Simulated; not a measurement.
# TlS: the cost of one run

Program: an electronic-structure code. Level of theory: DFT PBE, scalar-relativistic, plane waves, PAW. These are calculated values, not measurements.

## Step 1: The system as given

The structure is hexagonal, space group P6/mmm (No. 191). Conventional cell: a = 3.663 Å, b = 3.663 Å, c = 4.995 Å, α = 90.00°, β = 90.00°, γ = 120.00°. Tl (site symmetry 6/mmm) has 2 S at 2.50 Å as nearest neighbours. S (site symmetry 6/mmm) is surrounded by 2 Tl at 2.50 Å.

As a file:

```xyz
2
Lattice="3.6633 0.0000 0.0000 -1.8317 3.1725 0.0000 0.0000 0.0000 4.9947" Properties=species:S:1:pos:R:3 pbc="T T T"
Tl    0.0000    0.0000    0.0000
S     0.0000    0.0000    2.4973
```

A structure generator made this guess: random cell by space group and Wyckoff sites (P6/mmm, No. 191). The dimensions are guesses.

## Step 2: Probe: one point on a coarse mesh

File input.yaml:

```yaml
crystal:
  lattice:
    - [3.66333877, 0.0, 0.0]
    - [-1.83166939, 3.17254444, 0.0]
    - [0.0, 0.0, 4.99469039]
  atoms:
    - { symbol: Tl, position: [0.0, 0.0, 0.0] }
    - { symbol: S, position: [0.0, 0.0, 0.5] }
basis:
  ecutwfc: 420
kpoints:
  mp_grid: { grid: [6, 6, 4] }
hamiltonian:
  xc: pbe
scf:
  occupations: { method: gaussian, width: 0.1 }
  lower_state_search: "off"
output:
  forces: true
  stress: true
  eigenvalues: true
```

The run is started by

```bash
> dft run input.yaml --threads 1 --pin off --max-ram 2560MiB --backend cpu --events-out ev --progress --plain --runs-dir out
```

**Question.** How long does this run take on 1 thread of Arm Neoverse V1, shared host, and how much memory does it need?

About 1.2 s, with a peak of 0.29 GiB.
